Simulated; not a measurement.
# AlN (wurtzite): relaxing cell and atoms and elastic constants

The task, for AlN (wurtzite): 2 runs in a chain (relaxing cell and atoms and elastic constants).

Program: an electronic-structure code. Level of theory: DFT PBEsol, scalar-relativistic, plane waves, PAW. These are calculated values, not measurements.

## (1) The structure to begin with

Symmetry: P6_3mc, No. 186, hexagonal system. Conventional cell: a = 2.980 Å, b = 2.980 Å, c = 4.772 Å, α = 90.00°, β = 90.00°, γ = 120.00°. Around Al (site symmetry 3m) lie 4 N at 1.81 to 1.82 Å. Around N (site symmetry 3m) lie 4 Al at 1.81 to 1.82 Å.

As a file:

```
CELL_PARAMETERS angstrom
2.98026 0.00000 0.00000
-1.49013 2.58098 0.00000
0.00000 0.00000 4.77225
ATOMIC_POSITIONS crystal
Al 0.33333 0.66667 0.00000
Al 0.66667 0.33333 0.50000
N 0.33333 0.66667 0.38200
N 0.66667 0.33333 0.88200
```

## (2) Relaxing cell and atoms: AlN (wurtzite), no spin, 30 GPa, volume × 0.88

File input.yaml:

```yaml
crystal:
  lattice:
    - [2.9802631511, 0.0, 0.0]
    - [-1.4901315755, 2.5809835988, 0.0]
    - [0.0, 0.0, 4.7722541776]
  atoms:
    - { symbol: Al, position: [0.3333333333, 0.6666666667, 0.0] }
    - { symbol: Al, position: [0.6666666667, 0.3333333333, 0.5] }
    - { symbol: "N", position: [0.3333333333, 0.6666666667, 0.382] }
    - { symbol: "N", position: [0.6666666667, 0.3333333333, 0.882] }
scf:
  occupations: { method: fixed }
output:
  forces: true
  stress: true
  eigenvalues: true
  write_density: true
  write_potential: true
  elf: true
  volumetric_format: npy
hamiltonian:
  xc: pbesol
basis:
  ecutwfc: 520
kpoints:
  mp_grid: { grid: [9, 9, 6] }
relax:
  f_tol: 0.001
  max_steps: 60
  cell: { stress_tol: 0.01, p_target: 30 }
```

Started as:

```
$ dft run input.yaml --threads 2 --pin off --max-ram 6144MiB --backend cpu --events-out ev --progress --plain --runs-dir out
```

What it wrote:

```text
Warning: RAYON_NUM_THREADS=2 ignored (pool sized by the plan → 2); use --threads N
Engine: dft, x86_64-unknown-linux-gnu
Pseudopotentials: kind: paw
Pseudopotential: Al, paw, valence charge 3, recommended cutoff 420 eV (normal), Al.paw
Pseudopotential: N, paw, valence charge 5, recommended cutoff 420 eV (normal), N.paw
Functional definition: PBEsol
  exchange = pbesol_x
  correlation = pbesol_c
Crystal: 4 atoms, lattice volume = 36.708 Å³
Basis set: ecut = 520 eV, 989 PW (Γ), exchange–correlation on 48×48×72 points (8 copies of the dense FFT grid, shifted against one another)
Bands: 12, of which v1, the nominal top of the filled ones, is band 8 counted from 1 (7 counted from 0)
Symmetry: 12 space group operations
Space group: P63mc (ITA 186), of the structure as read, at distance tolerance 3.3e-5 Å
k-points: 48 of 486 (time reversal used)
Non-local potential: Al, projectors of the file, l = 0: 2, l = 1: 2, l = 2: 1
Non-local potential: N, projectors of the file, l = 0: 2, l = 1: 2, l = 2: 1
PAW form: soft (Blöchl's): semilocal exchange-correlation on the pseudo side does not see the compensation charge
PAW frozen core: Al, regenerated for the run's functional, and the local potential with it (the file was generated under x = pbe(κ = 0.804, μ = 0.2195149727645171), c = pbe(β = 0.06672455060314922))
PAW frozen core: N, regenerated for the run's functional, and the local potential with it (the file was generated under x = pbe(κ = 0.804, μ = 0.2195149727645171), c = pbe(β = 0.06672455060314922))
PAW one-centre angular grid: Al, 110 points (default); XC on 64 Gauss nodes
PAW one-centre angular grid: N, 110 points (default); XC on 64 Gauss nodes
Initial density: superposition of atomic densities (neutral atoms: chi_scale 0, normalization atom), corrected by the library's trained network
Initial wavefunctions: pseudopotential atomic-orbital guess
Functional: x = pbesol(κ = 0.804, μ = 0.12345679012345678), c = pbesol(β = 0.046)
SCF iter   1: F=—  HF=-1811.452420 eV  |F-HF|=—  |Δ(HF+E_count)|=         —  Δρ=1.15e-2  dr2=4.95e-2  ethr=1.77e-3  ⟨swp⟩=4.8  Hψ=3262  notcnv=0  defer=94
preconditioner: auto → none  [insulator: Δε(μ)=4.756 eV  Ē_g=13.963 eV  n_scr=2 (ndim 8)  ℏωp=24.5 eV  f_vac=0.000  ε∞_Penn≈4.1]
SCF iter   2: F=—  HF=-1811.438694 eV  |F-HF|=—  |Δ(HF+E_count)|=   1.37e-2  Δρ=4.05e-3  dr2=3.84e-3  ethr=3.09e-4  ⟨swp⟩=2.6  Hψ=1380  notcnv=0  defer=96
SCF iter   3: F=—  HF=-1811.437416 eV  |F-HF|=—  |Δ(HF+E_count)|=   1.28e-3  Δρ=8.30e-4  dr2=1.00e-4  ethr=2.40e-5  ⟨swp⟩=2.1  Hψ=985  notcnv=0  defer=96
SCF iter   4: F=—  HF=-1811.437408 eV  |F-HF|=—  |Δ(HF+E_count)|=   7.93e-6  Δρ=5.61e-5  dr2=3.77e-7  ethr=6.28e-7  ⟨swp⟩=1.8  Hψ=692  notcnv=0  defer=19
SCF iter   5: F=—  HF=-1811.437322 eV  |F-HF|=—  |Δ(HF+E_count)|=   8.57e-5  Δρ=6.49e-6  dr2=4.57e-9  ethr=2.35e-9  ⟨swp⟩=2.0  Hψ=958  notcnv=0  defer=8
SCF iter   6: F=-1811.437322 eV  HF=-1811.437322 eV  |F-HF|=2.48e-11  |Δ(HF+E_count)|=   5.44e-9  Δρ=1.20e-6  dr2=2.58e-10  ethr=2.86e-11  ⟨swp⟩=6.5  Hψ=3986  notcnv=0
SCF 1 converged in 6 iterations: F = -1811.437322 eV  dr2 = 2.58e-10
relax step   1: F+E_penalty+E_count = -1811.43732205 eV  Δ(F+E_penalty+E_count) = +0.000e0 eV  max|allowed force component| = 5.038e-2 eV/Å  Δτ_max = 0.0000 Å  P = +33.922 GPa  Ω = 36.708 Å³  (6 SCF iters, dr2 threshold 1.00e-7 eV, accepted)
Crystal: 4 atoms, lattice volume = 36.951 Å³
Initial density: handed on by an earlier stage of this run
Initial wavefunctions: those handed on with the density
iter 1 solved again at ethr=8.30e-6 eV; its pass at ethr=3.10e-3 eV (dr2=1.33e-3 eV) is discarded
SCF iter   1: F=—  HF=-1811.489521 eV  |F-HF|=—  |Δ(HF+E_count)|=         —  Δρ=1.90e-3  dr2=1.40e-3  ethr=8.30e-6  ⟨swp⟩=2.1  Hψ=3415  notcnv=0  defer=96
preconditioner: auto → none  [insulator: Δε(μ)=4.899 eV  Ē_g=13.977 eV  n_scr=2 (ndim 8)  ℏωp=24.4 eV  f_vac=0.000  ε∞_Penn≈4.1]
SCF iter   2: F=—  HF=-1811.489110 eV  |F-HF|=—  |Δ(HF+E_count)|=   4.11e-4  Δρ=7.36e-4  dr2=1.24e-4  ethr=8.30e-6  ⟨swp⟩=2.0  Hψ=1019  notcnv=0  defer=95
SCF iter   3: F=—  HF=-1811.488981 eV  |F-HF|=—  |Δ(HF+E_count)|=   1.29e-4  Δρ=2.09e-4  dr2=1.06e-5  ethr=7.73e-7  ⟨swp⟩=2.1  Hψ=876  notcnv=0  defer=13
SCF iter   4: F=-1811.488977 eV  HF=-1811.488977 eV  |F-HF|=7.26e-9  |Δ(HF+E_count)|=   4.58e-6  Δρ=2.58e-5  dr2=1.21e-7  ethr=2.50e-9  ⟨swp⟩=8.3  Hψ=4553  notcnv=0
SCF 2 converged in 4 iterations: F = -1811.488977 eV  dr2 = 1.21e-7
relax step   2: F+E_penalty+E_count = -1811.48897658 eV  Δ(F+E_penalty+E_count) = -5.165e-2 eV  max|allowed force component| = 6.257e-2 eV/Å  Δτ_max = 0.0025 Å  P = +31.723 GPa  Ω = 36.951 Å³  energy of the carried Pulay correction = -2.243e-5 eV  (4 SCF iters, dr2 threshold 4.00e-7 eV, accepted)
Crystal: 4 atoms, lattice volume = 37.157 Å³
iter 1 solved again at ethr=6.54e-6 eV; its pass at ethr=3.10e-3 eV (dr2=1.05e-3 eV) is discarded
SCF iter   1: F=—  HF=-1811.530269 eV  |F-HF|=—  |Δ(HF+E_count)|=         —  Δρ=1.68e-3  dr2=1.10e-3  ethr=6.54e-6  ⟨swp⟩=2.7  Hψ=3430  notcnv=0  defer=96
preconditioner: auto → none  [insulator: Δε(μ)=4.893 eV  Ē_g=13.936 eV  n_scr=2 (ndim 8)  ℏωp=24.4 eV  f_vac=0.000  ε∞_Penn≈4.1]
SCF iter   2: F=—  HF=-1811.529947 eV  |F-HF|=—  |Δ(HF+E_count)|=   3.21e-4  Δρ=6.68e-4  dr2=1.04e-4  ethr=6.54e-6  ⟨swp⟩=2.0  Hψ=1017  notcnv=0  defer=94
SCF iter   3: F=—  HF=-1811.529831 eV  |F-HF|=—  |Δ(HF+E_count)|=   1.17e-4  Δρ=2.11e-4  dr2=1.16e-5  ethr=6.49e-7  ⟨swp⟩=2.1  Hψ=863  notcnv=0  defer=7
SCF iter   4: F=-1811.529827 eV  HF=-1811.529827 eV  |F-HF|=5.74e-8  |Δ(HF+E_count)|=   3.57e-6  Δρ=3.86e-5  dr2=3.31e-7  ethr=2.50e-9  ⟨swp⟩=8.2  Hψ=4539  notcnv=0
SCF 3 converged in 4 iterations: F = -1811.529827 eV  dr2 = 3.31e-7
relax step   3: F+E_penalty+E_count = -1811.52982711 eV  Δ(F+E_penalty+E_count) = -4.085e-2 eV  max|allowed force component| = 4.566e-2 eV/Å  Δτ_max = 0.0038 Å  P = +29.851 GPa  Ω = 37.157 Å³  energy of the carried Pulay correction = -4.142e-5 eV  (4 SCF iters, dr2 threshold 4.00e-7 eV, accepted)
Crystal: 4 atoms, lattice volume = 37.127 Å³
iter 1 solved again at ethr=6.40e-7 eV; its pass at ethr=3.10e-3 eV (dr2=1.02e-4 eV) is discarded
SCF iter   1: F=—  HF=-1811.524623 eV  |F-HF|=—  |Δ(HF+E_count)|=         —  Δρ=5.30e-4  dr2=1.07e-4  ethr=6.40e-7  ⟨swp⟩=2.4  Hψ=3439  notcnv=0  defer=96
preconditioner: auto → none  [insulator: Δε(μ)=4.908 eV  Ē_g=13.954 eV  n_scr=2 (ndim 8)  ℏωp=24.4 eV  f_vac=0.000  ε∞_Penn≈4.1]
SCF iter   2: F=—  HF=-1811.524505 eV  |F-HF|=—  |Δ(HF+E_count)|=   1.18e-4  Δρ=1.99e-4  dr2=1.16e-5  ethr=6.40e-7  ⟨swp⟩=2.7  Hψ=903  notcnv=0  defer=96
SCF iter   3: F=—  HF=-1811.524503 eV  |F-HF|=—  |Δ(HF+E_count)|=   1.60e-6  Δρ=8.39e-5  dr2=1.85e-6  ethr=7.24e-8  ⟨swp⟩=2.4  Hψ=889  notcnv=0  defer=96
SCF iter   4: F=-1811.524503 eV  HF=-1811.524503 eV  |F-HF|=1.12e-9  |Δ(HF+E_count)|=   3.52e-7  Δρ=2.40e-5  dr2=9.12e-8  ethr=8.14e-10  ⟨swp⟩=9.0  Hψ=4611  notcnv=0
SCF 4 converged in 4 iterations: F = -1811.524503 eV  dr2 = 9.12e-8
relax step   4: F+E_penalty+E_count = -1811.52450264 eV  Δ(F+E_penalty+E_count) = +5.324e-3 eV  max|allowed force component| = 1.769e-3 eV/Å  Δτ_max = 0.0030 Å  P = +30.017 GPa  Ω = 37.127 Å³  energy of the carried Pulay correction = -3.869e-5 eV  (4 SCF iters, dr2 threshold 1.30e-7 eV, accepted)
Crystal: 4 atoms, lattice volume = 37.130 Å³
iter 1 solved again at ethr=2.01e-9 eV; its pass at ethr=3.10e-3 eV (dr2=3.21e-7 eV) is discarded
SCF iter   1: F=—  HF=-1811.525014 eV  |F-HF|=—  |Δ(HF+E_count)|=         —  Δρ=3.50e-5  dr2=3.41e-7  ethr=2.01e-9  ⟨swp⟩=2.3  Hψ=3295  notcnv=0
preconditioner: auto → none  [insulator: Δε(μ)=4.905 eV  Ē_g=13.953 eV  n_scr=2 (ndim 8)  ℏωp=24.4 eV  f_vac=0.000  ε∞_Penn≈4.1]
SCF iter   2: F=—  HF=-1811.524930 eV  |F-HF|=—  |Δ(HF+E_count)|=   8.38e-5  Δρ=1.13e-5  dr2=2.64e-8  ethr=2.01e-9  ⟨swp⟩=2.0  Hψ=960  notcnv=0
SCF iter   3: F=—  HF=-1811.524930 eV  |F-HF|=—  |Δ(HF+E_count)|=   5.37e-9  Δρ=4.20e-6  dr2=2.68e-9  ethr=1.65e-10  ⟨swp⟩=2.1  Hψ=859  notcnv=0
SCF iter   4: F=-1811.524930 eV  HF=-1811.524930 eV  |F-HF|=1.08e-10  |Δ(HF+E_count)|=  5.64e-10  Δρ=1.54e-6  dr2=3.18e-10  ethr=8.48e-12  ⟨swp⟩=7.1  Hψ=3425  notcnv=0
SCF 5 converged in 4 iterations: F = -1811.524930 eV  dr2 = 3.18e-10
relax step   5: F+E_penalty+E_count = -1811.52492975 eV  Δ(F+E_penalty+E_count) = -4.271e-4 eV  max|allowed force component| = 8.141e-5 eV/Å  Δτ_max = 0.0001 Å  P = +29.999 GPa  Ω = 37.130 Å³  energy of the carried Pulay correction = -3.890e-5 eV  (4 SCF iters, dr2 threshold 1.36e-9 eV, accepted)
Initial wavefunctions: pseudopotential atomic-orbital guess (no wavefunctions were taken with the density)
iter 1 solved again at ethr=6.40e-9 eV; its pass at ethr=3.10e-3 eV (dr2=1.02e-6 eV) is discarded
SCF iter   1: F=—  HF=-1811.525049 eV  |F-HF|=—  |Δ(HF+E_count)|=         —  Δρ=2.46e-5  dr2=9.24e-9  ethr=6.40e-9  ⟨swp⟩=3.1  Hψ=4998  notcnv=0  defer=96
preconditioner: auto → none  [insulator: Δε(μ)=4.906 eV  Ē_g=13.953 eV  n_scr=2 (ndim 8)  ℏωp=24.4 eV  f_vac=0.000  ε∞_Penn≈4.1]
SCF iter   2: F=—  HF=-1811.524966 eV  |F-HF|=—  |Δ(HF+E_count)|=   8.34e-5  Δρ=1.23e-5  dr2=2.43e-9  ethr=5.78e-11  ⟨swp⟩=2.0  Hψ=960  notcnv=0  defer=96
SCF iter   3: F=—  HF=-1811.524966 eV  |F-HF|=—  |Δ(HF+E_count)|=   9.13e-8  Δρ=3.94e-6  dr2=2.47e-10  ethr=1.52e-11  ⟨swp⟩=2.0  Hψ=863  notcnv=0  defer=96
SCF iter   4: F=—  HF=-1811.524966 eV  |F-HF|=—  |Δ(HF+E_count)|=   1.06e-8  Δρ=4.01e-7  dr2=4.17e-11  ethr=1.54e-12  ⟨swp⟩=2.2  Hψ=903  notcnv=0  defer=96
SCF iter   5: F=—  HF=-1811.524966 eV  |F-HF|=—  |Δ(HF+E_count)|=  4.09e-12  Δρ=1.37e-7  dr2=2.67e-12  ethr=1.00e-12  ⟨swp⟩=1.9  Hψ=837  notcnv=0  defer=96
SCF iter   6: F=-1811.524966 eV  HF=-1811.524966 eV  |F-HF|=2.27e-13  |Δ(HF+E_count)|=  2.27e-13  Δρ=4.92e-8  dr2=2.38e-13  ethr=1.00e-12  ⟨swp⟩=7.8  Hψ=3586  notcnv=0
SCF 6 converged in 6 iterations: F = -1811.524966 eV  dr2 = 2.38e-13
relax step   6: F+E_penalty+E_count = -1811.52496622 eV  Δ(F+E_penalty+E_count) = -3.647e-5 eV  max|allowed force component| = 1.316e-4 eV/Å  Δτ_max = 0.0000 Å  P = +29.997 GPa  Ω = 37.130 Å³  stress off target by 3.82e-3 GPa  SCF on the basis re-selected at this cell (its energy is not comparable with the rows above)  (6 SCF iters)
basis re-selected at this cell: Δ(F+E_penalty+E_count) = -3.647e-5 eV, ΔP = -0.002 GPa vs the last step (what re-selecting the basis moved, of the pressure what is left beyond the Pulay correction that the steps carried, after the strain that the cell walked since its last selection, with what the two solves' SCF thresholds leave and, on support functions, any second-order correction that the steps lacked; it is no measure of the basis error at this ecutwfc). This SCF's stress stands 3.82e-3 GPa from its target on what of the cell is left free (relax.cell.stress_tol is 1.00e-2 GPa) and its largest allowed force component is 1.32e-4 eV/Å (relax.f_tol is 1.00e-3 eV/Å): within both
SCF converged after 6 iterations
Free energy (F): -1811.524966 eV
Harris-Foulkes:  -1811.524966 eV  (|F-HF|=2.27e-13)
Internal energy: -1811.524966 eV  (E = F + TS)
E sigma→0 (E₀):  -1811.524966 eV
Fermi energy:    8.492199 eV
--- Per-component energies (eV) ---
  E_band       = 45.921520
  E_kinetic    = 328.483882
  E_local      = -424.375830  (includes V_loc(G=0)·N_el)
  E_nonlocal   = 114.100133
  E_hartree    = 147.605589
  E_xc         = -204.589110
  E_vxc        = -218.972843  (∫ρ·V_xc dr)
  E_paw        = -1157.352485  (= ΣΔE_a)
  E_vpaw       = -48.525019  (= ΣTr[D̂ρ^β])
  E_aug_tail   = 0.000020  (compensation charges beyond the density's cutoff)
  E_ewald      = -615.491641
  E_core_change = 0.094476  (= ΣΔE_core)
  E_smearing   = -0.000000  (= −TS)
  E_closure    = 0.000000  (closes the sum)
  Σ components = -1811.524966   (vs F -1811.524966, Δ=0.00e0)
--- Forces (eV/Å), atoms counted from 1 ---
  atom   1  Al     0.00000000     0.00000000    -0.00013367
  atom   2  Al    -0.00000000    -0.00000000    -0.00013367
  atom   3  N     -0.00000000    -0.00000000     0.00012947
  atom   4  N      0.00000000     0.00000000     0.00012947
  max |Σ_I F_I| component: 8.40e-6 eV/Å
--- Stress (GPa, compression-positive) ---
       29.996177       0.000000       0.000000
        0.000000      29.996177       0.000000
        0.000000      -0.000000      29.998746
  P = ⅓ Tr σ = 29.9970 GPa (299.970 kbar)
--- Band table (eV; the first three rows and the last of 48) ---
  k-point 0: bands = ["-7.5270", "-4.8936", "1.8232", "7.3634", "7.3634", "8.0826", "8.0826", "8.4922", "13.5645", "15.8755", "19.9685", "20.1207"]
  k-point 1: bands = ["-7.4018", "-5.1649", "2.2703", "7.4087", "7.4087", "7.8745", "8.0316", "8.0316", "14.0324", "15.9581", "19.7728", "20.0761"]
  k-point 2: bands = ["-7.0372", "-5.7887", "3.4095", "6.4949", "7.5347", "7.5347", "7.8943", "7.8943", "14.9633", "16.0567", "19.4609", "20.1232"]
  k-point 47: bands = ["-4.4898", "-4.4898", "3.1386", "3.1386", "4.0088", "4.0088", "7.6325", "7.6325", "16.1329", "16.1329", "16.8318", "16.8318"]
--- Relaxed structure (5 steps of the walk, 5 accepted, 1 SCFs on fresh bases) ---
  F+E_penalty+E_count = -1811.52496622 eV   max|allowed force component| = 1.316e-4 eV/Å   (the final SCF, on the basis selected at the relaxed cell)
  cell:  # Å, volume = 37.1296 Å³
    - [3.004922243038633, -2.910638427096183e-11, 1.713808829083042e-35]
    - [-1.5024611214941095, 2.602338998882926, 3.246614311182606e-35]
    - [2.8482887534257743e-35, 7.189190618133655e-36, 4.7481329329274695]
  atoms:
    - { symbol: Al, position: [0.33333333333333326, 0.6666666666666666, -0.0019317497728977855] }
    - { symbol: Al, position: [0.6666666666666665, 0.3333333333333333, 0.49806825022710216] }
    - { symbol: N, position: [0.33333333333333326, 0.6666666666666666, 0.38393174977289773] }
    - { symbol: N, position: [0.6666666666666665, 0.3333333333333333, 0.8839317497728978] }
```

Wall time 9.1 s (2 threads of Intel Xeon Platinum 8488C (Sapphire Rapids), shared host); peak memory 0.4 GiB.

Relaxation path:

```
step  energy from step 1 (eV/cell)  largest force component (eV/Å)  pressure (GPa)  volume (Å³)
   1                        0.0000                          0.0504           33.92        36.71
   2                       -0.0517                          0.0626           31.72        36.95
   3                       -0.0925                          0.0457           29.85        37.16
   4                       -0.0872                          0.0018           30.02        37.13
   5                       -0.0876                          0.0001           30.00        37.13
   6                       -0.0876                          0.0001           30.00        37.13
```

Step 1 is the start. Step 6 repeats the geometry before it on a plane-wave basis chosen anew for that cell, so its energy need not be comparable with the rows above.

«Before» is this run's own start.

|  | before | after | change |
| --- | --- | --- | --- |
| a (Å) | 2.980 | 3.005 | +0.8 % |
| b (Å) | 2.980 | 3.005 | +0.8 % |
| c (Å) | 4.772 | 4.748 | -0.5 % |
| volume (Å³/atom) | 9.18 | 9.28 | +1.1 % |
| shortest distance (Å) | 1.810 | 1.818 | +0.4 % |
| space group (0.01 Å) | P6_3mc | P6_3mc | same |

The run keeps the 12 symmetry operations of the start, so it could not have lowered the symmetry.

Density in a lattice plane of the grid's cell (edges 3.00 and 4.75 Å, at 0.333 of the third edge), which holds Al and N.

Values in e/Å³, 12 rows by 8 columns:
```
0.49 0.21 0.26 0.70 2.23 3.66 3.50 1.51
0.40 0.18 0.22 0.59 1.94 3.57 3.25 1.30
0.24 0.12 0.14 0.33 0.85 1.55 1.35 0.62
0.16 0.11 0.12 0.19 0.36 0.51 0.47 0.29
0.19 0.19 0.19 0.19 0.14 0.10 0.11 0.16
0.35 0.41 0.40 0.32 0.12 0.07 0.07 0.18
0.49 0.63 0.61 0.44 0.20 0.08 0.09 0.27
0.40 0.54 0.52 0.37 0.22 0.13 0.15 0.26
0.24 0.31 0.30 0.21 0.15 0.12 0.12 0.16
0.16 0.18 0.17 0.15 0.14 0.15 0.14 0.14
0.19 0.14 0.15 0.22 0.34 0.44 0.41 0.29
0.35 0.17 0.20 0.46 1.05 1.81 1.60 0.80
```
Columns run along the first of these edges and rows up along the second, over one cell in 8 and 12 even steps from the bottom left corner. Atoms in the plane (fractional): Al at (0.67, 0.50), N at (0.67, 0.88).

ELF in the same plane.

Ten even steps from ' ' (0.00) to '@' (0.87):
```
%%++::..==##@@@@@@##++++##@@@@@@
%%++::..==##@@@@%%++....==%%@@@@
##==::..--##%%@@%%**::::++%%@@@@
**--....::++%%@@@@%%####%%@@@@%%
==::......==**%%@@@@@@@@@@@@%%##
::..    ..::==**%%@@@@@@@@%%##++
............::--++**####**++==::
::::------::::..................
==++****++++--..              ::
##%%%%%%%%##**--            ..++
%%%%%%%%%%%%##==..          --##
%%%%%%%%%%%%##++::        ..==##
##%%%%%%%%####++--..      ::++##
**########**++==::....  ..::--++
==********++==::......  ....::--
::--======--::................::
..::::::::::....::::::::::::....
::........::--==++++****++++==--
==::......==**##%%%%%%%%%%%%##**
##==....--**%%@@@@@@%%%%@@@@@@@@
```
Columns run along the first of these edges and rows up along the second, over one cell in 16 and 20 even steps from the bottom left corner. Atoms in the plane (fractional): Al at (0.67, 0.50), N at (0.67, 0.88).

Both are smooth fields of the valence electrons: close to the nuclei they are not physical.

Outside the cores ELF peaks at 0.88 on the N–Al line, 0.7 Å from N.

(Continued in part 2 of 2.)
